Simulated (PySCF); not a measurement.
**BrClGaH: NMR shifts and electronic excitations at several levels of theory**

Aim: compute the NMR shifts and electronic excitations of BrClGaH (`[Cl][GaH][Br]`) at several levels, and see how far they spread and what each costs.

Programs: PySCF 2.14.0, with density-fitted response routines of our own. Each step states its level of theory. These are calculated values for one molecule in the gas phase, unless marked as measured. Atoms count from 0, in the outputs and in this text.

1 further run of the same task is left out (for a known fault of the program). Runs told in other sessions of the task aren't counted.

## 1. The molecule as given

4 atoms, charge 0, multiplicity 1; geometry from: PBE0-D3(BJ)/def2-SVP.

Bonds of the start (Å): Cl0–Ga1 2.14, Ga1–Br2 2.27, Ga1–H3 1.55.

## 2. Nuclear shieldings: PBE0/6-31G*

What the job is given:

```
{"job": {"kind": "nmr", "xc": "PBE0", "basis": "6-31G*", "pop": true}, "charge": 0, "multiplicity": 1}
Cl    -1.563330    -1.340613     0.004015
Ga    -0.051685     0.167976     0.002815
Br     2.085641    -0.601406    -0.000341
H     -0.412449     1.673223     0.006005
```

Method: GIAO PBE0/6-31G* NMR shielding, non-relativistic, gas phase.

On the command line:

```bash
OMP_NUM_THREADS=1 python probes_run.py task.json out
```

This one command runs all jobs of the session in turn.

The program printed:

```text
coarse grid: 23536 points
cycle   1  E = -4958.5448481756  dE = -1.346e+00  |g| = 5.724e-01  |ddm| = 2.223e+00
cycle   2  E = -4958.4876700283  dE =  5.718e-02  |g| = 8.246e-01  |ddm| = 1.498e+00
cycle   3  E = -4958.6070632581  dE = -1.194e-01  |g| = 3.249e-02  |ddm| = 8.657e-01
cycle   4  E = -4958.6071687243  dE = -1.055e-04  |g| = 7.882e-03  |ddm| = 2.645e-02
cycle   5  E = -4958.6071799109  dE = -1.119e-05  |g| = 2.618e-03  |ddm| = 1.348e-02
cycle   6  E = -4958.6071822653  dE = -2.354e-06  |g| = 3.168e-04  |ddm| = 4.558e-03
final grid: 43488 points
cycle   7  E = -4958.6071304965  dE = -2.940e-08  |g| = 3.712e-04  |ddm| = 9.237e-04
cycle   8  E = -4958.6071304920  dE =  4.515e-09  |g| = 4.382e-04  |ddm| = 8.470e-04
cycle   9  E = -4958.6071305209  dE = -2.893e-08  |g| = 1.508e-05  |ddm| = 4.097e-04
cycle  10  E = -4958.6071305210  dE = -6.821e-11  |g| = 6.006e-06  |ddm| = 3.276e-05
converged SCF energy = -4958.6071305210

GIAO shielding tensors (ppm)
atom      isotropic    diamagn.    paramagn.     s11        s22        s33       span
  0 Cl     821.197    1147.109    -325.912    600.483    908.388    954.722    354.239
  1 Ga    1530.101    2642.733   -1112.631   1402.673   1547.377   1640.254    237.581
  2 Br    2485.140    3119.680    -634.540   2066.790   2590.228   2798.401    731.610
  3 H       25.033      26.918      -1.885     17.915     18.724     38.462     20.547
```

Run time: 5.8 s. Hardware: 1 thread of Arm Neoverse V2, shared host; peak memory 0.51 GiB.

The references, computed at this level on geometries of the same kind, shield at (ppm): ¹H TMS 31.96, ⁷¹Ga GaH4- 1880, ³⁵Cl HCl 930, ⁷⁹Br HBr 2580. Their shielding less the atom's gives the shift. The references are single molecules in the gas phase. Shifts against hydride references such as AlH4− lie on their own scale.

| atoms | environment | σ (ppm) | δ (ppm) |
| --- | --- | --- | --- |
| H3 | hydrogen on a Ga bonded to Br, Cl | 25.03 | 6.93 |
| Cl0 | chlorine bonded to Ga | 821 | 109 |
| Ga1 | Ga bonded to Br, Cl, H | 1530 | 350 |
| Br2 | bromine bonded to Ga | 2485 | 95 |

The run also stored atomic charges by several schemes (e):

| atoms | Mulliken | IAO | Hirshfeld | ESP fit |
| --- | --- | --- | --- | --- |
| Cl0 | -0.11 | -0.29 | -0.19 | -0.22 |
| Ga1 | 0.09 | 0.62 | 0.42 | 0.47 |
| Br2 | -0.09 | -0.22 | -0.16 | -0.18 |

Mayer bond orders: Cl0–Ga1 1.19, Ga1–Br2 1.20.

## 3. Shielding tensors: PBE0/def2-SVP

What the job is given:

```
{"job": {"kind": "nmr", "xc": "PBE0", "basis": "def2-SVP", "pop": true}, "charge": 0, "multiplicity": 1}
Cl    -1.563330    -1.340613     0.004015
Ga    -0.051685     0.167976     0.002815
Br     2.085641    -0.601406    -0.000341
H     -0.412449     1.673223     0.006005
```

Level: GIAO PBE0/def2-SVP NMR shielding, non-relativistic, gas phase.

The program printed:

```text
coarse grid: 23536 points
cycle   1  E = -4958.4532452030  dE = -1.403e+00  |g| = 5.616e-01  |ddm| = 2.137e+00
cycle   2  E = -4958.3960733568  dE =  5.717e-02  |g| = 7.967e-01  |ddm| = 1.290e+00
cycle   3  E = -4958.5129239050  dE = -1.169e-01  |g| = 3.407e-02  |ddm| = 7.730e-01
cycle   4  E = -4958.5130686487  dE = -1.447e-04  |g| = 1.014e-02  |ddm| = 2.994e-02
cycle   5  E = -4958.5130885644  dE = -1.992e-05  |g| = 3.003e-03  |ddm| = 1.525e-02
cycle   6  E = -4958.5130915430  dE = -2.979e-06  |g| = 3.738e-04  |ddm| = 4.643e-03
final grid: 43488 points
cycle   7  E = -4958.5130489378  dE = -2.393e-08  |g| = 4.367e-04  |ddm| = 1.100e-03
cycle   8  E = -4958.5130489281  dE =  9.675e-09  |g| = 5.115e-04  |ddm| = 1.147e-03
cycle   9  E = -4958.5130489813  dE = -5.315e-08  |g| = 2.857e-05  |ddm| = 5.762e-04
cycle  10  E = -4958.5130489814  dE = -1.628e-10  |g| = 7.696e-06  |ddm| = 3.324e-05
converged SCF energy = -4958.5130489814

GIAO shielding tensors (ppm)
atom      isotropic    diamagn.    paramagn.     s11        s22        s33       span
  0 Cl     820.412    1146.884    -326.472    588.191    915.542    957.504    369.314
  1 Ga    1440.308    2638.216   -1197.909   1344.341   1437.584   1538.997    194.656
  2 Br    2433.768    3122.432    -688.665   1962.633   2552.504   2786.166    823.533
  3 H       24.987      26.917      -1.930     17.823     19.099     38.039     20.216
```

Wall time 5.2 s (1 thread of Arm Neoverse V2, shared host); peak memory 0.53 GiB.

Key values: δ Cl0 148, Ga1 379, Br2 177, H3 6.35 ppm.

## 4. Shielding tensors: PBE0/def2-TZVP

What the job is given:

```
{"job": {"kind": "nmr", "xc": "PBE0", "basis": "def2-TZVP", "pop": true}, "charge": 0, "multiplicity": 1}
Cl    -1.563330    -1.340613     0.004015
Ga    -0.051685     0.167976     0.002815
Br     2.085641    -0.601406    -0.000341
H     -0.412449     1.673223     0.006005
```

Level: GIAO PBE0/def2-TZVP NMR shielding, non-relativistic, gas phase.

The program printed:

```text
coarse grid: 23536 points
cycle   1  E = -4959.1515982228  dE = -1.347e+00  |g| = 8.311e-01  |ddm| = 1.815e+00
cycle   2  E = -4959.0689515164  dE =  8.265e-02  |g| = 1.168e+00  |ddm| = 1.108e+00
cycle   3  E = -4959.2305645159  dE = -1.616e-01  |g| = 8.191e-02  |ddm| = 6.772e-01
cycle   4  E = -4959.2312348784  dE = -6.704e-04  |g| = 2.029e-02  |ddm| = 5.305e-02
cycle   5  E = -4959.2313248695  dE = -8.999e-05  |g| = 6.165e-03  |ddm| = 2.374e-02
cycle   6  E = -4959.2313369357  dE = -1.207e-05  |g| = 7.141e-04  |ddm| = 6.882e-03
cycle   7  E = -4959.2313370690  dE = -1.333e-07  |g| = 4.064e-04  |ddm| = 1.100e-03
final grid: 43488 points
cycle   8  E = -4959.2312768720  dE = -2.683e-08  |g| = 4.853e-04  |ddm| = 8.928e-04
cycle   9  E = -4959.2312768537  dE =  1.829e-08  |g| = 5.775e-04  |ddm| = 8.608e-04
cycle  10  E = -4959.2312769206  dE = -6.691e-08  |g| = 1.455e-05  |ddm| = 4.669e-04
cycle  11  E = -4959.2312769207  dE = -4.457e-11  |g| = 6.048e-06  |ddm| = 1.315e-05
converged SCF energy = -4959.2312769207

GIAO shielding tensors (ppm)
atom      isotropic    diamagn.    paramagn.     s11        s22        s33       span
  0 Cl     806.161    1147.400    -341.239    575.952    896.119    946.413    370.461
  1 Ga    1351.190    2639.131   -1287.940   1254.492   1337.158   1461.921    207.428
  2 Br    2428.239    3123.266    -695.027   1965.925   2531.535   2787.256    821.331
  3 H       24.866      26.182      -1.316     17.749     19.308     37.542     19.793
```

It took 11 s on 1 thread of Arm Neoverse V2, shared host; peak memory 0.71 GiB.

In short: δ Cl0 127, Ga1 395, Br2 177, H3 6.61 ppm.

## 5. Nuclear shieldings: PBE0/cc-pVDZ

What the job is given:

```
{"job": {"kind": "nmr", "xc": "PBE0", "basis": "cc-pVDZ", "pop": true}, "charge": 0, "multiplicity": 1}
Cl    -1.563330    -1.340613     0.004015
Ga    -0.051685     0.167976     0.002815
Br     2.085641    -0.601406    -0.000341
H     -0.412449     1.673223     0.006005
```

With the program's defaults for keys left out, this is: GIAO PBE0/cc-pVDZ NMR shielding, non-relativistic, gas phase.

The program printed:

```text
coarse grid: 23536 points
cycle   1  E = -4959.1127508829  dE = -1.324e+00  |g| = 3.707e-01  |ddm| = 3.736e+00
cycle   2  E = -4959.0830676838  dE =  2.968e-02  |g| = 4.837e-01  |ddm| = 2.838e+00
cycle   3  E = -4959.1586265796  dE = -7.556e-02  |g| = 2.418e-02  |ddm| = 1.574e+00
cycle   4  E = -4959.1587972805  dE = -1.707e-04  |g| = 6.065e-03  |ddm| = 5.983e-02
cycle   5  E = -4959.1588084261  dE = -1.115e-05  |g| = 8.694e-04  |ddm| = 1.300e-02
cycle   6  E = -4959.1588085916  dE = -1.654e-07  |g| = 2.789e-04  |ddm| = 3.113e-03
final grid: 43488 points
cycle   7  E = -4959.1587080600  dE = -9.851e-09  |g| = 2.879e-04  |ddm| = 1.737e-03
cycle   8  E = -4959.1587080551  dE =  4.922e-09  |g| = 3.115e-04  |ddm| = 1.764e-03
cycle   9  E = -4959.1587080867  dE = -3.162e-08  |g| = 2.043e-05  |ddm| = 9.368e-04
cycle  10  E = -4959.1587080868  dE = -1.164e-10  |g| = 2.210e-06  |ddm| = 6.687e-05
converged SCF energy = -4959.1587080868

GIAO shielding tensors (ppm)
atom      isotropic    diamagn.    paramagn.     s11        s22        s33       span
  0 Cl     826.491    1147.784    -321.293    605.080    915.468    958.925    353.846
  1 Ga    1538.943    2638.886   -1099.943   1486.785   1511.601   1618.444    131.659
  2 Br    2447.181    3121.198    -674.016   1989.061   2561.155   2791.328    802.267
  3 H       24.777      26.804      -2.027     17.541     18.843     37.947     20.406
```

It took 5.7 s on 1 thread of Arm Neoverse V2, shared host; peak memory 0.5 GiB.

In short: δ Cl0 134, Ga1 353, Br2 179, H3 6.51 ppm.

## 6. Nuclear shieldings: PBE0/cc-pVTZ

What the job is given:

```
{"job": {"kind": "nmr", "xc": "PBE0", "basis": "cc-pVTZ", "pop": true}, "charge": 0, "multiplicity": 1}
Cl    -1.563330    -1.340613     0.004015
Ga    -0.051685     0.167976     0.002815
Br     2.085641    -0.601406    -0.000341
H     -0.412449     1.673223     0.006005
```

Method: GIAO PBE0/cc-pVTZ NMR shielding, non-relativistic, gas phase.

The program printed:

```text
coarse grid: 23536 points
cycle   1  E = -4959.2613050176  dE = -1.333e+00  |g| = 5.579e-01  |ddm| = 5.572e+00
cycle   2  E = -4959.2161987812  dE =  4.511e-02  |g| = 7.120e-01  |ddm| = 7.211e+00
cycle   3  E = -4959.3193939721  dE = -1.032e-01  |g| = 6.775e-02  |ddm| = 4.898e+00
cycle   4  E = -4959.3202319825  dE = -8.380e-04  |g| = 1.503e-02  |ddm| = 1.560e-01
cycle   5  E = -4959.3202941402  dE = -6.216e-05  |g| = 3.126e-03  |ddm| = 5.633e-02
cycle   6  E = -4959.3202971434  dE = -3.003e-06  |g| = 9.084e-04  |ddm| = 1.187e-02
final grid: 43488 points
cycle   7  E = -4959.3202009626  dE =  5.277e-08  |g| = 1.120e-03  |ddm| = 5.543e-03
cycle   8  E = -4959.3202008402  dE =  1.224e-07  |g| = 1.345e-03  |ddm| = 5.733e-03
cycle   9  E = -4959.3202012824  dE = -4.422e-07  |g| = 2.396e-05  |ddm| = 3.068e-03
cycle  10  E = -4959.3202012825  dE = -1.555e-10  |g| = 6.615e-06  |ddm| = 8.640e-05
converged SCF energy = -4959.3202012825

GIAO shielding tensors (ppm)
atom      isotropic    diamagn.    paramagn.     s11        s22        s33       span
  0 Cl     815.942    1146.554    -330.612    592.368    897.574    957.883    365.515
  1 Ga    1421.703    2638.350   -1216.648   1323.469   1413.780   1527.859    204.390
  2 Br    2435.193    3120.725    -685.532   1975.733   2537.001   2792.845    817.113
  3 H       24.793      26.429      -1.636     17.587     19.228     37.563     19.976
```

Wall time 12 s (1 thread of Arm Neoverse V2, shared host); peak memory 0.71 GiB.

This run: δ Cl0 136, Ga1 380, Br2 183, H3 6.50 ppm.

## 7. NMR shieldings: PBE0/aug-cc-pVDZ

What the job is given:

```
{"job": {"kind": "nmr", "xc": "PBE0", "basis": "aug-cc-pVDZ", "pop": true}, "charge": 0, "multiplicity": 1}
Cl    -1.563330    -1.340613     0.004015
Ga    -0.051685     0.167976     0.002815
Br     2.085641    -0.601406    -0.000341
H     -0.412449     1.673223     0.006005
```

With the program's defaults for keys left out, this is: GIAO PBE0/aug-cc-pVDZ NMR shielding, non-relativistic, gas phase.

The program printed:

```text
coarse grid: 23536 points
cycle   1  E = -4959.1217308881  dE = -1.327e+00  |g| = 3.654e-01  |ddm| = 3.810e+00
cycle   2  E = -4959.0931752622  dE =  2.856e-02  |g| = 4.769e-01  |ddm| = 2.743e+00
cycle   3  E = -4959.1644728098  dE = -7.130e-02  |g| = 2.928e-02  |ddm| = 1.468e+00
cycle   4  E = -4959.1647101180  dE = -2.373e-04  |g| = 6.784e-03  |ddm| = 6.661e-02
cycle   5  E = -4959.1647242645  dE = -1.415e-05  |g| = 1.038e-03  |ddm| = 1.414e-02
cycle   6  E = -4959.1647245004  dE = -2.358e-07  |g| = 3.115e-04  |ddm| = 3.277e-03
final grid: 43488 points
cycle   7  E = -4959.1646236532  dE = -1.538e-08  |g| = 2.991e-04  |ddm| = 1.911e-03
cycle   8  E = -4959.1646236510  dE =  2.198e-09  |g| = 3.089e-04  |ddm| = 1.644e-03
cycle   9  E = -4959.1646236807  dE = -2.973e-08  |g| = 2.868e-05  |ddm| = 8.657e-04
cycle  10  E = -4959.1646236810  dE = -2.801e-10  |g| = 2.207e-06  |ddm| = 8.367e-05
converged SCF energy = -4959.1646236810

GIAO shielding tensors (ppm)
atom      isotropic    diamagn.    paramagn.     s11        s22        s33       span
  0 Cl     832.391    1146.698    -314.307    620.916    912.436    963.823    342.907
  1 Ga    1541.558    2639.925   -1098.368   1478.309   1516.897   1629.467    151.158
  2 Br    2467.666    3121.363    -653.697   2042.148   2553.727   2807.122    764.974
  3 H       24.656      25.470      -0.814     17.351     18.958     37.660     20.309
```

It took 8.2 s on 1 thread of Arm Neoverse V2, shared host; peak memory 0.57 GiB.

In short: δ Cl0 135, Ga1 333, Br2 176, H3 6.74 ppm.

(Part 1 of 2 ends here.)
